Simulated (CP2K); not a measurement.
**CH3ClFSbSi (SMILES F[Si]1(Cl)[CH2][SbH]1) at GFN0-xTB**

What is the energy difference between two shapes of CH3ClFSbSi at GFN0-xTB? 

Program for the calculation: CP2K 2026.2.

2 further runs of the same task are left out: 2 set aside as unsound or not needed.

**1. The molecule**

CH3ClFSbSi: 8 atoms, total charge 0, spin state singlet. As SMILES, `F[Si]1(Cl)[CH2][SbH]1`. Geometry: a GFN2-xTB relaxation, a rough one for these elements and not checked as a minimum.

Bond lengths: F1–Si2 1.625 Å, Si2–Cl3 2.006 Å, Si2–C4 1.864 Å, Si2–Sb5 2.527 Å, C4–Sb5 2.247 Å, C4–H6 1.080 Å, C4–H7 1.079 Å, Sb5–H8 1.714 Å. Some angles: F1–Si2–Cl3 106.7°, F1–Si2–C4 108.2°, F1–Si2–Sb5 113.6°, Cl3–Si2–C4 121.3°, Cl3–Si2–Sb5 136.9°, C4–Si2–Sb5 59.3°, Si2–C4–Sb5 75.2°, Si2–Sb5–C4 45.5°, Si2–C4–H6 117.7°, Si2–C4–H7 119.4°.

**2. Energy and forces at GFN0-xTB**

mol.inp

```
&GLOBAL
 PROJECT mol
 RUN_TYPE ENERGY_FORCE
 PRINT_LEVEL MEDIUM
&END GLOBAL

&FORCE_EVAL
 METHOD QS
 &DFT
  &QS
   METHOD XTB
   EPS_DEFAULT 1.0E-10
   &XTB
    GFN_TYPE 0
    CHECK_ATOMIC_CHARGES F
   &END XTB
  &END QS
  &POISSON
   PERIODIC NONE
   POISSON_SOLVER ANALYTIC
  &END POISSON
  &SCF
   SCF_GUESS ATOMIC
   EPS_SCF 1.0E-07
   MAX_SCF 150
   ADDED_MOS 2
   &DIAGONALIZATION
    ALGORITHM STANDARD
   &END DIAGONALIZATION
   &MIXING
    METHOD DIRECT_P_MIXING
    ALPHA 0.4
   &END MIXING
   &SMEAR ON
    METHOD FERMI_DIRAC
    ELECTRONIC_TEMPERATURE [K] 300
   &END SMEAR
  &END SCF
  &PRINT
   &MOMENTS
    PERIODIC F
    REFERENCE COM
    MAX_MOMENT 1
   &END MOMENTS
   &MO ON
    ENERGIES T
    OCCUPATION_NUMBERS T
    NDIGITS 6
    &EACH
     QS_SCF 0
    &END EACH
    ADD_LAST NUMERIC
   &END MO
   &HIRSHFELD OFF
   &END HIRSHFELD
  &END PRINT
 &END DFT
 &SUBSYS
  &CELL
   ABC 20.1 19.1 20
   PERIODIC NONE
  &END CELL
  &COORD
   F      0.652480    -0.902240     2.051070
   Si     0.491210    -0.764820     0.439950
   Cl     2.171720    -1.500330    -0.372000
   C     -0.093120     0.963990     0.058120
   Sb    -1.885620    -0.340470    -0.306470
   H     -0.222020     1.645170     0.886280
   H      0.272120     1.462350    -0.825960
   H     -1.386770    -0.563660    -1.930990
  &END COORD
  &TOPOLOGY
   &CENTER_COORDINATES
   &END CENTER_COORDINATES
  &END TOPOLOGY
 &END SUBSYS
 &PRINT
  &FORCES ON
  &END FORCES
 &END PRINT
&END FORCE_EVAL
```

Started as:

```
$ OMP_NUM_THREADS=1 cp2k.psmp -i mol.inp -o mol.out
```

The log of the run:

```text
CP2K| version string:                                       CP2K version 2026.2
[...]
 GLOBAL| Method name                                                        CP2K
[...]
 GLOBAL| Run type                                                   ENERGY_FORCE
[...]
                             - Atoms:                                          8
[...]
                             - Spherical basis functions:                     41
[...]
 Number of electrons:                                                         30
[...]
  Fermi energy:                                                -0.29594115720082
[...]
 TB_DIPOLE| Moment [Debye]         -2.06795561      -1.87121765       0.15832674
 TB_DIPOLE| Derivative [a.u.]       0.00000000       0.00000000       0.00000000
[...]
 ENERGY| Total FORCE_EVAL ( QS ) energy [hartree]            -16.342701326275325
 FORCES| Atomic forces [hartree/bohr]
 FORCES|   Atom     x               y               z               |f|
 FORCES|      1  2.05567902E-03 -1.27621913E-03  6.35327520E-03   6.79843050E-03
 FORCES|      2 -8.15018724E-03  4.10751793E-03 -6.71177415E-03   1.13289526E-02
 FORCES|      3 -9.97592562E-04 -7.52773305E-04 -5.89506503E-04   1.38180190E-03
 FORCES|      4  3.37748501E-03 -4.45062670E-04 -2.32639711E-04   3.41461667E-03
 FORCES|      5  1.50995824E-03 -7.30119884E-03 -3.42233201E-03   8.20364765E-03
 FORCES|      6  1.52347071E-04  2.13861385E-03  1.66067375E-03   2.71195799E-03
 FORCES|      7  2.43103001E-03  2.80087814E-03 -1.20588203E-03   3.89986881E-03
 FORCES|      8 -3.78719544E-04  7.28244018E-04  4.14818545E-03   4.22861802E-03
 FORCES| Sum     4.63496429E-17  8.03393810E-17 -1.73472348E-17
 FORCES| Total atomic force                                       9.43590594E-17
[...]
```

Wall time 0.26 s (1 thread of Arm Neoverse V1, shared host).

**3. The distorted shape at the same level**

job.inp

```
&GLOBAL
    PROJECT job
    RUN_TYPE ENERGY_FORCE
    PRINT_LEVEL MEDIUM
&END GLOBAL

&FORCE_EVAL
    METHOD Quickstep
    &DFT
        CHARGE 0
        MULTIPLICITY 1
        &QS
            METHOD XTB
            EPS_DEFAULT 1.0E-10
            &XTB
                GFN_TYPE 0
                CHECK_ATOMIC_CHARGES F
            &END XTB
        &END QS
        &POISSON
            PERIODIC NONE
            POISSON_SOLVER ANALYTIC
        &END POISSON
        &SCF
            SCF_GUESS ATOMIC
            EPS_SCF 1.0E-07
            MAX_SCF 150
            ADDED_MOS 2
            &DIAGONALIZATION
                ALGORITHM STANDARD
            &END DIAGONALIZATION
            &MIXING
                METHOD DIRECT_P_MIXING
                ALPHA 0.4
            &END MIXING
            &SMEAR ON
                METHOD FERMI_DIRAC
                ELECTRONIC_TEMPERATURE [K] 300
            &END SMEAR
        &END SCF
        &PRINT
            &MOMENTS
                PERIODIC F
                REFERENCE COM
                MAX_MOMENT 1
            &END MOMENTS
            &MO ON
                ENERGIES T
                OCCUPATION_NUMBERS T
                NDIGITS 6
                &EACH
                    QS_SCF 0
                &END EACH
                ADD_LAST NUMERIC
            &END MO
            &HIRSHFELD OFF
            &END HIRSHFELD
        &END PRINT
    &END DFT
    &SUBSYS
        &CELL
            ABC [angstrom] 20.1 19.1 20
            PERIODIC NONE
        &END CELL
        &COORD
            F      0.637440    -0.886814     2.072338
            Si     0.502839    -0.769660     0.450224
            Cl     2.183891    -1.456208    -0.372364
            C     -0.116071     0.991655     0.048578
            Sb    -1.889654    -0.343189    -0.332288
            H     -0.228555     1.678739     0.892477
            H      0.242724     1.453702    -0.798062
            H     -1.383684    -0.565374    -1.928905
        &END COORD
        &TOPOLOGY
            &CENTER_COORDINATES
            &END CENTER_COORDINATES
        &END TOPOLOGY
    &END SUBSYS
    &PRINT
        &FORCES ON
        &END FORCES
    &END PRINT
&END FORCE_EVAL
```

Started as:

```
$ OMP_NUM_THREADS=1 cp2k.psmp job.inp > job.out
```

The log of the run:

```text
CP2K| version string:                                       CP2K version 2026.2
[...]
 GLOBAL| Method name                                                        CP2K
[...]
 GLOBAL| Run type                                                   ENERGY_FORCE
[...]
                             - Atoms:                                          8
[...]
                             - Spherical basis functions:                     41
[...]
 Number of electrons:                                                         30
[...]
  Fermi energy:                                                -0.29801687558998
[...]
 TB_DIPOLE| Moment [Debye]         -1.69199969      -2.31357264       0.01803938
 TB_DIPOLE| Derivative [a.u.]       0.00000000       0.00000000       0.00000000
[...]
 ENERGY| Total FORCE_EVAL ( QS ) energy [hartree]            -16.339646540733945
 FORCES| Atomic forces [hartree/bohr]
 FORCES|   Atom     x               y               z               |f|
 FORCES|      1  1.89851729E-03 -1.09311267E-03  2.30172999E-03   3.17761296E-03
 FORCES|      2 -1.86623106E-02  1.53204736E-02 -6.23317328E-03   2.49369444E-02
 FORCES|      3  1.26388970E-03 -1.94281105E-03 -1.11414189E-03   2.57162285E-03
 FORCES|      4 -7.49295661E-03 -2.29902179E-02  3.97034441E-02   4.64871809E-02
 FORCES|      5  5.46115627E-03 -6.65374243E-03  5.39537074E-03   1.01590620E-02
 FORCES|      6 -2.65510757E-04 -3.77373886E-03 -5.15011655E-03   6.39025050E-03
 FORCES|      7  1.60199958E-02  2.07487527E-02 -3.32850522E-02   4.23679797E-02
 FORCES|      8  1.77721894E-03  3.84396576E-04 -1.61806089E-03   2.43400677E-03
 FORCES| Sum     3.64291930E-17  1.26309553E-16 -4.72712147E-17
 FORCES| Total atomic force                                       1.39698808E-16
[...]
```

Wall time 0.26 s (1 thread of Arm Neoverse V1, shared host).

**4. Outcome**

Level: GFN0-xTB.

| quantity | value |
| --- | --- |
| first shape: total energy | -16.34270 Eh |
| first shape: dipole moment (from atomic charges alone) | 2.79 D |
| first shape: HOMO energy | -10.21 eV |
| first shape: LUMO energy | -7.16 eV |
| first shape: HOMO–LUMO gap | 3.06 eV |
| first shape: dispersion energy | -6.83 kJ/mol |
| first shape: largest force on an atom | 0.583 eV/Å |
| distorted shape: total energy | -16.33965 Eh |
| distorted shape: dipole moment (from atomic charges alone) | 2.87 D |
| distorted shape: HOMO energy | -10.17 eV |
| distorted shape: LUMO energy | -7.21 eV |
| distorted shape: HOMO–LUMO gap | 2.96 eV |
| distorted shape: dispersion energy | -6.82 kJ/mol |
| distorted shape: largest force on an atom | 2.390 eV/Å |
| energy change with the atoms displaced | 0.083 eV |

With the atoms displaced the energy rises by 0.08 eV (8.0 kJ/mol). The first shape isn't relaxed at this level, so the change isn't measured from a minimum. The largest force (first shape) is 0.58 eV/Å: the shape isn't a stationary point for this species at this level. The dipole (first shape) comes from point charges on the atoms alone, without atomic dipoles, so it is partial. The dipole (distorted shape) comes from point charges on the atoms alone, without atomic dipoles, so it is partial.
